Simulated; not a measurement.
# W2SeS3: what a guessed cell relaxes into, part 2 of 2

Where does this trial cell of W2SeS3 go when cell and atoms are let free?

DFT PBE, scalar-relativistic, plane waves, PAW. Earlier steps stand in the parts before.

## (4) Final relaxation

The end of the coarse run is made exact in the group found at a tolerance of 0.06 Å and reduced to its primitive cell. The moments had died out, so spin is switched off.

input.yaml

```yaml
crystal:
  lattice:
    - [4.1311620912, 0.0, 0.0]
    - [0.0, 4.1311620912, 0.0]
    - [0.0, 0.0, 7.2905821983]
  atoms:
    - { symbol: W, position: [0.5, 0.5, 0.1791588972] }
    - { symbol: W, position: [0.5, 0.5, 0.8208411028] }
    - { symbol: Se, position: [0.0, 0.0, 0.5] }
    - { symbol: S, position: [0.0, 0.5, 0.0] }
    - { symbol: S, position: [0.5, 0.0, 0.0] }
    - { symbol: S, position: [0.5, 0.5, 0.5] }
basis:
  ecutwfc: 420
kpoints:
  mp_grid: { grid: [10, 10, 6] }
hamiltonian:
  xc: pbe
scf:
  occupations: { method: gaussian, width: 0.1 }
output:
  forces: true
  stress: true
  eigenvalues: true
  write_density: true
  write_potential: true
  elf: true
  volumetric_format: npy
relax:
  adjacent_minimum: "off"
  f_tol: 0.01
  max_steps: 80
  cell: { stress_tol: 0.05 }
```

Run with:

```bash
> dft run input.yaml --threads 1 --pin off --max-ram 2560MiB --backend cpu --events-out ev --progress --plain --runs-dir out
```

The log of the run:

```text
Warning: RAYON_NUM_THREADS=1 ignored (pool sized by the plan → 1); use --threads N
Engine: dft, x86_64-unknown-linux-gnu
Pseudopotentials: kind: paw
Pseudopotential: W, paw, valence charge 14, recommended cutoff 420 eV (normal), W.paw
Pseudopotential: Se, paw, valence charge 16, recommended cutoff 420 eV (normal), Se.paw
Pseudopotential: S, paw, valence charge 6, recommended cutoff 420 eV (normal), S.paw
Functional definition: PBE
  parameter kappa = 0.804
  parameter beta = 0.06672455060314922
  exchange = pbe_x(kappa = kappa, mu = beta*pi^2/3)
  correlation = pbe_c(beta = beta)
Crystal: 6 atoms, lattice volume = 124.425 Å³
Basis set: ecut = 420 eV, 2401 PW (Γ), exchange–correlation on 60×60×100 points (8 copies of the dense FFT grid, shifted against one another)
Bands: 38, of which v1, the nominal top of the filled ones, is band 31 counted from 1 (30 counted from 0)
Symmetry: 16 space group operations
Space group: P4/mmm (ITA 123), of the structure as read, at distance tolerance 5.0e-5 Å
k-points: 84 of 600
Non-local potential: W, projectors of the file, l = 0: 3, l = 1: 2, l = 2: 2, l = 3: 1
Non-local potential: Se, projectors of the file, l = 0: 2, l = 1: 2, l = 2: 3, l = 3: 1
Non-local potential: S, projectors of the file, l = 0: 2, l = 1: 2, l = 2: 2
PAW form: soft (Blöchl's): semilocal exchange-correlation on the pseudo side does not see the compensation charge
PAW one-centre angular grid: W, 590 points (default); XC on 64 Gauss nodes
PAW one-centre angular grid: Se, 590 points (default); XC on 64 Gauss nodes
PAW one-centre angular grid: S, 110 points (default); XC on 64 Gauss nodes
Initial density: superposition of atomic densities (neutral atoms: chi_scale 0, normalization atom), corrected by the library's trained network
Initial wavefunctions: pseudopotential atomic-orbital guess
Functional: x = pbe(κ = 0.804, μ = 0.2195149727645171), c = pbe(β = 0.06672455060314922)
SCF iter   1: F=—  HF=-28940.033244 eV  |F-HF|=—  |Δ(HF+E_count)|=         —  Δρ=1.65e-2  dr2=1.20e0  ethr=1.77e-3  ⟨swp⟩=5.6  Hψ=12998  notcnv=0
preconditioner: auto → Kerker (q_TF=auto, 2.429 Å⁻¹)  [metal: Δε(μ)=0.003 eV  Ē_g=7.036 eV  σ=0.100 eV  W_gap=0.02  n_scr=36 (ndim 8)  ℏωp=20.0 eV  f_vac=0.006  D(μ)=8.15/eV (n_scr^D=82)]
SCF iter   2: F=—  HF=-28939.959819 eV  |F-HF|=—  |Δ(HF+E_count)|=   7.34e-2  Δρ=8.50e-3  dr2=3.87e-1  ethr=1.77e-3  ⟨swp⟩=1.0  Hψ=3864  notcnv=0
SCF iter   3: F=—  HF=-28939.929119 eV  |F-HF|=—  |Δ(HF+E_count)|=   3.07e-2  Δρ=1.27e-3  dr2=8.16e-3  ethr=6.24e-4  ⟨swp⟩=1.1  Hψ=3159  notcnv=0
SCF iter   4: F=—  HF=-28939.928557 eV  |F-HF|=—  |Δ(HF+E_count)|=   5.62e-4  Δρ=5.43e-4  dr2=8.66e-4  ethr=1.32e-5  ⟨swp⟩=2.0  Hψ=5330  notcnv=0
SCF iter   5: F=—  HF=-28939.928410 eV  |F-HF|=—  |Δ(HF+E_count)|=   1.48e-4  Δρ=2.65e-4  dr2=2.82e-4  ethr=1.40e-6  ⟨swp⟩=2.0  Hψ=5462  notcnv=0
SCF iter   6: F=—  HF=-28939.928421 eV  |F-HF|=—  |Δ(HF+E_count)|=   1.13e-5  Δρ=1.04e-4  dr2=3.15e-5  ethr=4.55e-7  ⟨swp⟩=2.2  Hψ=4314  notcnv=0
SCF iter   7: F=—  HF=-28939.928744 eV  |F-HF|=—  |Δ(HF+E_count)|=   3.23e-4  Δρ=3.37e-5  dr2=3.21e-6  ethr=5.08e-8  ⟨swp⟩=2.1  Hψ=4241  notcnv=0  defer=11
SCF iter   8: F=—  HF=-28939.928745 eV  |F-HF|=—  |Δ(HF+E_count)|=   1.23e-6  Δρ=8.71e-6  dr2=1.40e-7  ethr=5.18e-9  ⟨swp⟩=2.0  Hψ=4012  notcnv=0  defer=11
SCF iter   9: F=-28939.928745 eV  HF=-28939.928745 eV  |F-HF|=3.18e-9  |Δ(HF+E_count)|=   1.18e-7  Δρ=1.72e-6  dr2=4.53e-9  ethr=1.61e-10  ⟨swp⟩=13.1  Hψ=21051  notcnv=0
SCF 1 converged in 9 iterations: F = -28939.928745 eV  dr2 = 4.53e-9
relax step   1: F+E_penalty+E_count = -28939.92874534 eV  Δ(F+E_penalty+E_count) = +0.000e0 eV  max|allowed force component| = 4.070e-1 eV/Å  Δτ_max = 0.0000 Å  P = +0.064 GPa  Ω = 124.425 Å³  (9 SCF iters, dr2 threshold 1.00e-7 eV, accepted)
Crystal: 6 atoms, lattice volume = 124.155 Å³
Initial density: handed on by an earlier stage of this run
Initial wavefunctions: those handed on with the density
iter 1 solved again at ethr=1.12e-5 eV; its pass at ethr=3.10e-3 eV (dr2=6.94e-3 eV) is discarded
SCF iter   1: F=—  HF=-28939.941072 eV  |F-HF|=—  |Δ(HF+E_count)|=         —  Δρ=2.09e-3  dr2=7.23e-3  ethr=1.12e-5  ⟨swp⟩=1.8  Hψ=12043  notcnv=0
preconditioner: auto → Kerker (q_TF=auto, 2.430 Å⁻¹)  [metal: Δε(μ)=0.003 eV  Ē_g=7.071 eV  σ=0.100 eV  W_gap=0.01  n_scr=36 (ndim 8)  ℏωp=20.0 eV  f_vac=0.003  D(μ)=9.52/eV (n_scr^D=108)]
SCF iter   2: F=—  HF=-28939.939953 eV  |F-HF|=—  |Δ(HF+E_count)|=   1.12e-3  Δρ=1.16e-3  dr2=2.73e-3  ethr=1.12e-5  ⟨swp⟩=1.0  Hψ=3192  notcnv=0
SCF iter   3: F=—  HF=-28939.939338 eV  |F-HF|=—  |Δ(HF+E_count)|=   6.15e-4  Δρ=1.41e-4  dr2=4.58e-5  ethr=4.41e-6  ⟨swp⟩=2.0  Hψ=4673  notcnv=0
SCF iter   4: F=—  HF=-28939.939649 eV  |F-HF|=—  |Δ(HF+E_count)|=   3.12e-4  Δρ=3.87e-5  dr2=7.23e-6  ethr=7.39e-8  ⟨swp⟩=2.0  Hψ=5489  notcnv=0
SCF iter   5: F=—  HF=-28939.939648 eV  |F-HF|=—  |Δ(HF+E_count)|=   1.34e-6  Δρ=2.08e-5  dr2=1.19e-6  ethr=1.17e-8  ⟨swp⟩=2.0  Hψ=5138  notcnv=0
SCF iter   6: F=-28939.939648 eV  HF=-28939.939648 eV  |F-HF|=1.25e-8  |Δ(HF+E_count)|=   7.99e-8  Δρ=9.41e-6  dr2=2.59e-7  ethr=9.68e-10  ⟨swp⟩=10.1  Hψ=25342  notcnv=0
SCF 2 converged in 6 iterations: F = -28939.939648 eV  dr2 = 2.59e-7
  Residual-converged pass: ⟨swp⟩=1.0  Hψ=3528  notcnv=0  max |occ|·‖R‖ = 7.1e-9 eV (tolerance 1.0e-8 eV)  dr2=2.59e-7  dr2_onsite=1.18e-8  max |Δocc| = 6.4e-11
relax step   2: F+E_penalty+E_count = -28939.93964776 eV  Δ(F+E_penalty+E_count) = -1.090e-2 eV  max|allowed force component| = 3.302e-1 eV/Å  Δτ_max = 0.0146 Å  P = -0.269 GPa  Ω = 124.155 Å³  energy of the carried Pulay correction = +3.777e-5 eV  (6 SCF iters, dr2 threshold 6.00e-7 eV, accepted)
Crystal: 6 atoms, lattice volume = 117.812 Å³
Basis set: ecut = 420 eV, 2329 PW (Γ), exchange–correlation on 60×60×100 points (8 copies of the dense FFT grid, shifted against one another)
iter 1 solved again at ethr=1.37e-3 eV; its pass at ethr=3.10e-3 eV (dr2=8.52e-1 eV) is discarded
SCF iter   1: F=—  HF=-28939.769419 eV  |F-HF|=—  |Δ(HF+E_count)|=         —  Δρ=1.97e-2  dr2=8.54e-1  ethr=1.37e-3  ⟨swp⟩=1.0  Hψ=17089  notcnv=0
preconditioner: auto → Kerker (q_TF=auto, 2.451 Å⁻¹)  [metal: Δε(μ)=0.001 eV  Ē_g=7.235 eV  σ=0.100 eV  W_gap=0.01  n_scr=36 (ndim 8)  ℏωp=20.5 eV  f_vac=0.001  D(μ)=8.00/eV (n_scr^D=84)]
SCF iter   2: F=—  HF=-28939.659009 eV  |F-HF|=—  |Δ(HF+E_count)|=   1.10e-1  Δρ=1.12e-2  dr2=2.94e-1  ethr=1.37e-3  ⟨swp⟩=1.0  Hψ=3192  notcnv=0
SCF iter   3: F=—  HF=-28939.601549 eV  |F-HF|=—  |Δ(HF+E_count)|=   5.75e-2  Δρ=1.48e-3  dr2=2.61e-3  ethr=4.74e-4  ⟨swp⟩=2.0  Hψ=5047  notcnv=0  defer=15
SCF iter   4: F=—  HF=-28939.601493 eV  |F-HF|=—  |Δ(HF+E_count)|=   5.57e-5  Δρ=3.76e-4  dr2=3.79e-4  ethr=4.22e-6  ⟨swp⟩=2.0  Hψ=6004  notcnv=0  defer=17
SCF iter   5: F=—  HF=-28939.601626 eV  |F-HF|=—  |Δ(HF+E_count)|=   1.32e-4  Δρ=1.67e-4  dr2=6.17e-5  ethr=6.11e-7  ⟨swp⟩=2.0  Hψ=5402  notcnv=0  defer=17
SCF iter   6: F=—  HF=-28939.601627 eV  |F-HF|=—  |Δ(HF+E_count)|=   1.76e-6  Δρ=7.37e-5  dr2=9.44e-6  ethr=9.95e-8  ⟨swp⟩=2.0  Hψ=5534  notcnv=0  defer=17
SCF iter   7: F=—  HF=-28939.601628 eV  |F-HF|=—  |Δ(HF+E_count)|=   1.14e-6  Δρ=2.55e-5  dr2=1.34e-6  ethr=1.52e-8  ⟨swp⟩=2.0  Hψ=5350  notcnv=0  defer=17
SCF iter   8: F=-28939.601629 eV  HF=-28939.601629 eV  |F-HF|=3.49e-9  |Δ(HF+E_count)|=   6.46e-7  Δρ=6.85e-6  dr2=1.05e-7  ethr=9.68e-10  ⟨swp⟩=12.4  Hψ=22849  notcnv=0
SCF 3 converged in 8 iterations: F = -28939.601629 eV  dr2 = 1.05e-7
relax step   3: F+E_penalty+E_count = -28939.60162905 eV  Δ(F+E_penalty+E_count) = +3.380e-1 eV  max|allowed force component| = 3.067e0 eV/Å  Δτ_max = 0.1549 Å  P = +2.672 GPa  Ω = 117.812 Å³  energy of the carried Pulay correction = +9.520e-4 eV  (8 SCF iters, dr2 threshold 6.00e-7 eV, rejected (line search))
[... 16 lines left out ...]
relax step   4: F+E_penalty+E_count = -28939.94931541 eV  Δ(F+E_penalty+E_count) = -9.668e-3 eV  max|allowed force component| = 2.098e-1 eV/Å  Δτ_max = 0.0155 Å  P = -0.322 GPa  Ω = 123.525 Å³  energy of the carried Pulay correction = +1.266e-4 eV  (11 SCF iters, accepted)
[... 10 lines left out ...]
relax step   5: F+E_penalty+E_count = -28939.94841048 eV  Δ(F+E_penalty+E_count) = +9.049e-4 eV  max|allowed force component| = 3.566e-1 eV/Å  Δτ_max = 0.0377 Å  P = +0.016 GPa  Ω = 121.534 Å³  energy of the carried Pulay correction = +4.098e-4 eV  (6 SCF iters, dr2 threshold 6.00e-7 eV, rejected (line search))
[... 13 lines left out ...]
relax step   6: F+E_penalty+E_count = -28939.95470139 eV  Δ(F+E_penalty+E_count) = -5.386e-3 eV  max|allowed force component| = 2.951e-2 eV/Å  Δτ_max = 0.0165 Å  P = -0.073 GPa  Ω = 122.355 Å³  energy of the carried Pulay correction = +2.925e-4 eV  (9 SCF iters, accepted)
[... 11 lines left out ...]
relax step   7: F+E_penalty+E_count = -28939.95481476 eV  Δ(F+E_penalty+E_count) = -1.134e-4 eV  max|allowed force component| = 1.587e-4 eV/Å  Δτ_max = 0.0019 Å  P = +0.013 GPa  Ω = 122.246 Å³  energy of the carried Pulay correction = +3.080e-4 eV  (6 SCF iters, dr2 threshold 8.11e-8 eV, accepted)
[... 12 lines left out ...]
relax step   8: F+E_penalty+E_count = -28939.95481933 eV  Δ(F+E_penalty+E_count) = -4.570e-6 eV  max|allowed force component| = 4.228e-3 eV/Å  Δτ_max = 0.0002 Å  P = -0.015 GPa  Ω = 122.240 Å³  energy of the carried Pulay correction = +3.088e-4 eV  (6 SCF iters, accepted)
Initial wavefunctions: pseudopotential atomic-orbital guess (no wavefunctions were taken with the density)
iter 1 solved again at ethr=2.02e-7 eV; its pass at ethr=3.10e-3 eV (dr2=1.25e-4 eV) is discarded
SCF iter   1: F=—  HF=-28939.954220 eV  |F-HF|=—  |Δ(HF+E_count)|=         —  Δρ=2.45e-5  dr2=1.04e-7  ethr=2.02e-7  ⟨swp⟩=3.0  Hψ=20546  notcnv=0
SCF iter   2: F=—  HF=-28939.954524 eV  |F-HF|=—  |Δ(HF+E_count)|=   3.04e-4  Δρ=1.26e-5  dr2=2.76e-8  ethr=1.67e-10  ⟨swp⟩=2.8  Hψ=6168  notcnv=0
SCF iter   3: F=—  HF=-28939.954524 eV  |F-HF|=—  |Δ(HF+E_count)|=   1.96e-8  Δρ=2.15e-6  dr2=7.96e-10  ethr=4.46e-11  ⟨swp⟩=2.3  Hψ=5747  notcnv=0
SCF iter   4: F=—  HF=-28939.954524 eV  |F-HF|=—  |Δ(HF+E_count)|=  6.55e-10  Δρ=3.39e-7  dr2=6.58e-11  ethr=1.28e-12  ⟨swp⟩=2.0  Hψ=5809  notcnv=0
iter 5 did not close the SCF: its close was put off for the readings that it lacked (scf_convergence_deferred on its scf_iter line)
SCF iter   5: F=-28939.954524 eV  HF=-28939.954524 eV  |F-HF|=7.28e-12  |Δ(HF+E_count)|=  7.28e-12  Δρ=8.94e-8  dr2=7.14e-12  ethr=1.00e-12  ⟨swp⟩=1.0  Hψ=3192  notcnv=0
iter 6 did not close the SCF: its close was put off for the readings that it lacked (scf_convergence_deferred on its scf_iter line)
SCF iter   6: F=-28939.954524 eV  HF=-28939.954524 eV  |F-HF|=1.09e-11  |Δ(HF+E_count)|=    0.00e0  Δρ=1.33e-8  dr2=2.78e-13  ethr=1.00e-12  ⟨swp⟩=1.0  Hψ=3192  notcnv=0
iter 7 did not close the SCF: its close was put off for the readings that it lacked (scf_convergence_deferred on its scf_iter line)
SCF iter   7: F=-28939.954524 eV  HF=-28939.954524 eV  |F-HF|=3.64e-12  |Δ(HF+E_count)|=  3.64e-12  Δρ=5.68e-9  dr2=5.72e-14  ethr=1.00e-12  ⟨swp⟩=1.0  Hψ=3192  notcnv=0
iter 8 did not close the SCF: its close was put off for the readings that it lacked (scf_convergence_deferred on its scf_iter line)
SCF iter   8: F=-28939.954524 eV  HF=-28939.954524 eV  |F-HF|=7.28e-12  |Δ(HF+E_count)|=  3.64e-12  Δρ=1.46e-9  dr2=4.25e-15  ethr=1.00e-12  ⟨swp⟩=1.0  Hψ=3192  notcnv=0
SCF iter   9: F=-28939.954524 eV  HF=-28939.954524 eV  |F-HF|=7.28e-12  |Δ(HF+E_count)|=  3.64e-12  Δρ=4.31e-10  dr2=6.42e-16  ethr=1.00e-12  ⟨swp⟩=2.5  Hψ=8526  notcnv=0
SCF 9 converged in 9 iterations: F = -28939.954524 eV  dr2 = 6.42e-16
relax step   9: F+E_penalty+E_count = -28939.95452435 eV  Δ(F+E_penalty+E_count) = +2.950e-4 eV  max|allowed force component| = 4.183e-3 eV/Å  Δτ_max = 0.0000 Å  P = -0.016 GPa  Ω = 122.240 Å³  stress off target by 2.50e-2 GPa  SCF on the basis re-selected at this cell (its energy is not comparable with the rows above)  (9 SCF iters)
basis re-selected at this cell: Δ(F+E_penalty+E_count) = +2.950e-4 eV, ΔP = -0.001 GPa vs the last step (what re-selecting the basis moved, of the pressure what is left beyond the Pulay correction that the steps carried, after the strain that the cell walked since its last selection, with what the two solves' SCF thresholds leave and, on support functions, any second-order correction that the steps lacked; it is no measure of the basis error at this ecutwfc). This SCF's stress stands 2.50e-2 GPa from its target on what of the cell is left free (relax.cell.stress_tol is 5.00e-2 GPa) and its largest allowed force component is 4.18e-3 eV/Å (relax.f_tol is 1.00e-2 eV/Å): within both
SCF converged after 9 iterations
Free energy (F): -28939.954524 eV
Harris-Foulkes:  -28939.954524 eV  (|F-HF|=7.28e-12)
Internal energy: -28939.910333 eV  (E = F + TS)
E sigma→0 (E₀):  -28939.932429 eV
Entropy (-TS):   -0.044192 eV (-7.365 meV/atom)
Fermi energy:    10.745003 eV
--- Per-component energies (eV) ---
  E_band       = -786.845420
  E_kinetic    = 1341.632054
  E_local      = -5057.780321  (includes V_loc(G=0)·N_el)
  E_nonlocal   = -504.347085
  E_hartree    = 2158.128625
  E_xc         = -925.200775
  E_vxc        = -832.764803  (∫ρ·V_xc dr)
  E_paw        = -20839.562839  (= ΣΔE_a)
  E_vpaw       = -49.841800  (= ΣTr[D̂ρ^β])
  E_aug_tail   = -0.000713  (compensation charges beyond the density's cutoff)
  E_ewald      = -5112.779278
  E_smearing   = -0.044192  (= −TS)
  E_closure    = -0.000000  (closes the sum)
  Σ components = -28939.954524   (vs F -28939.954524, Δ=0.00e0)
--- Forces (eV/Å), atoms counted from 1 ---
  atom   1  W     -0.00000000     0.00000000    -0.00418255
  atom   2  W      0.00000000    -0.00000000     0.00418255
  atom   3  Se     0.00000000     0.00000000     0.00000000
  atom   4  S      0.00000000    -0.00000000     0.00000000
  atom   5  S      0.00000000     0.00000000     0.00000000
  atom   6  S     -0.00000000    -0.00000000     0.00000000
  max |Σ_I F_I| component: 7.89e-31 eV/Å
--- Stress (GPa, compression-positive) ---
       -0.011509       0.000000       0.000000
        0.000000      -0.011509      -0.000000
        0.000000      -0.000000      -0.024964
  P = ⅓ Tr σ = -0.0160 GPa (-0.160 kbar)
--- Band table (eV; the first three rows and the last of 84) ---
  k-point 0: bands = ["-63.7156", "-63.6792", "-37.2420", "-37.2407", "-37.1972", "-37.1972", "-37.1836", "-28.3327", "-28.0203", "-28.0203", "-27.9507", "-27.9507", "-27.7973", "-4.9962", "-3.9169", "-1.9846", "-0.6911", "3.5231", "3.5231", "3.6131", "5.2566", "5.6307", "6.1460", "6.1460", "7.9574", "9.3797", "9.5045", "9.5045", "9.7140", "10.5668", "10.5668", "10.9304", "11.3175", "11.6403", "11.6403", "12.1625", "14.8089", "14.8089"]
  k-point 1: bands = ["-63.7156", "-63.6792", "-37.2420", "-37.2407", "-37.1972", "-37.1972", "-37.1836", "-28.3313", "-28.0203", "-28.0203", "-27.9508", "-27.9508", "-27.7988", "-4.9566", "-3.9617", "-1.9845", "-0.6801", "3.5371", "3.5371", "3.6952", "5.0118", "5.6261", "6.1062", "6.1062", "7.8655", "9.4257", "9.4257", "9.7108", "9.7196", "10.7239", "10.7239", "10.9199", "11.3743", "11.7288", "11.7288", "12.5124", "14.3369", "14.3369"]
  k-point 2: bands = ["-63.7155", "-63.6793", "-37.2420", "-37.2407", "-37.1972", "-37.1972", "-37.1836", "-28.3285", "-28.0202", "-28.0202", "-27.9508", "-27.9508", "-27.8020", "-4.8646", "-4.0642", "-1.9843", "-0.6571", "3.5660", "3.5660", "3.9075", "4.5647", "5.6171", "6.0269", "6.0269", "7.5837", "9.3167", "9.3167", "9.7311", "10.5625", "10.8985", "10.9325", "10.9325", "11.4981", "12.0953", "12.0953", "13.2801", "13.5651", "13.5651"]
  k-point 83: bands = ["-63.7152", "-63.6790", "-37.2418", "-37.2408", "-37.1972", "-37.1972", "-37.1835", "-28.3209", "-28.0372", "-28.0372", "-27.9626", "-27.9626", "-27.8019", "-3.2070", "-3.2070", "-3.0520", "-1.6383", "1.7957", "3.8946", "4.5665", "4.5665", "5.5714", "6.6285", "6.6285", "7.0599", "8.9747", "9.1732", "9.1732", "9.4655", "10.4109", "10.5372", "10.9086", "11.6899", "11.8658", "11.8658", "12.4438", "13.2716", "13.2716"]
--- Relaxed structure (8 steps of the walk, 6 accepted, 1 SCFs on fresh bases) ---
  F+E_penalty+E_count = -28939.95452435 eV   max|allowed force component| = 4.183e-3 eV/Å   (the final SCF, on the basis selected at the relaxed cell)
  cell:  # Å, volume = 122.2403 Å³
    - [4.098540892943147, -1.1156000725530619e-33, -3.107744263657344e-33]
    - [-1.1156000725530619e-33, 4.098540892943147, -5.976428960105688e-34]
    - [-5.343849188248109e-33, -1.054706777997535e-33, 7.27706039879665]
  atoms:
    - { symbol: W, position: [0.5, 0.5, 0.1858423145142769] }
    - { symbol: W, position: [0.5, 0.5, 0.8141576854857232] }
    - { symbol: Se, position: [1.460706525283167e-33, 9.678264929652002e-36, 0.5] }
    - { symbol: S, position: [-1.2291947786948451e-33, 0.5, 0.0] }
    - { symbol: S, position: [0.5, -3.490397387408801e-36, -4.276423536147513e-50] }
    - { symbol: S, position: [0.5, 0.5, 0.5] }
```

Wall time 9.3 min (1 thread of Intel Xeon at 2.50GHz (Skylake/Cascade Lake), shared host); peak memory 0.62 GiB.

The steps of the relaxation:

| step | energy from step 1 (eV/cell) | largest force component (eV/Å) | pressure (GPa) | volume (Å³) |
| --- | --- | --- | --- | --- |
| 1 | 0.0000 | 0.4070 | 0.06 | 124.42 |
| 2 | -0.0109 | 0.3302 | -0.27 | 124.16 |
| 3 | 0.3271 | 3.0669 | 2.67 | 117.81 |
| 4 | -0.0206 | 0.2098 | -0.32 | 123.52 |
| 5 | -0.0197 | 0.3566 | 0.02 | 121.53 |
| 6 | -0.0260 | 0.0295 | -0.07 | 122.35 |
| 7 | -0.0261 | 0.0002 | 0.01 | 122.25 |
| 8 | -0.0261 | 0.0042 | -0.02 | 122.24 |
| 9 | -0.0258 | 0.0042 | -0.02 | 122.24 |

Step 1 is the start. Step 9 repeats the geometry before it on a plane-wave basis chosen anew for that cell, so its energy need not be comparable with the rows above. Steps 3, 5 were tried and not accepted.

|  | before | after | change |
| --- | --- | --- | --- |
| a (Å) | 4.131 | 4.099 | -0.8 % |
| b (Å) | 4.131 | 4.099 | -0.8 % |
| c (Å) | 7.291 | 7.277 | -0.2 % |
| volume (Å³/atom) | 20.74 | 20.37 | -1.8 % |
| shortest distance (Å) | 2.339 | 2.286 | -2.3 % |
| space group (0.01 Å) | P4/mmm | P4/mmm | same |

Forces and stress were held to the start's 16 operations: a distortion of lower symmetry was not tested.

Density in a lattice plane of the grid's cell (edges 4.10 and 7.28 Å, at 0.500 of the third edge), which holds W and S.

Ten even steps from ' ' (0.04 e/Å³) to '@' (5.27 e/Å³):
```
....::..    ......    ..::..
..........::++**++::........
        ..++@@@@@@++..      
        ..**@@%%@@**..      
        ..==##@@##==..      
          ..::--::..        
            ......          
          ....::....        
          ..::..::..        
        ......  ......      
          ..::..::..        
          ....::....        
            ......          
          ..::--::..        
        ..==##@@##==..      
        ..**@@%%@@**..      
        ..++@@@@@@++..      
..........::++**++::........
....::..    ......    ..::..
  ..::..              ..::..
```
Columns run along the first of these edges and rows up along the second, over one cell in 14 and 20 even steps from the bottom left corner. Atoms in the plane (fractional): W at (0.50, 0.19), W at (0.50, 0.81), S at (1.00, 0.00), S at (0.50, 0.50).

ELF in the same plane.

Values, 12 rows by 6 columns:
```
0.75 0.78 0.22 0.60 0.22 0.78
0.60 0.35 0.64 0.16 0.64 0.35
0.10 0.12 0.48 0.67 0.48 0.12
0.04 0.15 0.30 0.34 0.30 0.15
0.03 0.24 0.82 0.80 0.82 0.24
0.03 0.28 0.78 0.01 0.78 0.28
0.03 0.24 0.82 0.80 0.82 0.24
0.04 0.15 0.30 0.34 0.30 0.15
0.10 0.12 0.48 0.67 0.48 0.12
0.60 0.35 0.64 0.16 0.64 0.35
0.75 0.78 0.22 0.60 0.22 0.78
0.01 0.73 0.37 0.48 0.37 0.73
```
Columns run along the first of these edges and rows up along the second, over one cell in 6 and 12 even steps from the bottom left corner. Atoms in the plane (fractional): W at (0.50, 0.19), W at (0.50, 0.81), S at (1.00, 0.00), S at (0.50, 0.50).

Both are smooth fields of the valence electrons: close to the nuclei they are not physical.

Maxima of ELF outside the ion cores: 0.87 beside S, off the lines to its neighbours, 0.9 Å from S; 0.86 in the shell around S, 0.8 Å from S; 0.82 in the shell around Se, 0.9 Å from Se.

## (5) What came out

What follows sums up all 2 parts. Changes of volume or cell count from the first structure of part 1.

```
                              quantity                                                                      value
symmetry at the end (tolerance 0.05 Å)                                               space group P4/mmm (No. 123)
                     conventional cell  a = 4.099 Å, b = 4.099 Å, c = 7.277 Å, α = 90.00°, β = 90.00°, γ = 90.00°
                                volume                                                              20.37 Å³/atom
              energy over the elements                                                              +0.83 eV/atom
                       gap on the mesh                                                               none (metal)
```

What this shows: The space group P4/mmm (No. 123) is kept, and the volume per atom shrinks by 21.1 % from the first guess. The formation energy is positive, so the separate elements lie lower. No finished test with a distortion of lower symmetry is shown, so the end may be a saddle point. The runs treat W without spin-orbit coupling. Other magnetic orders were not searched.
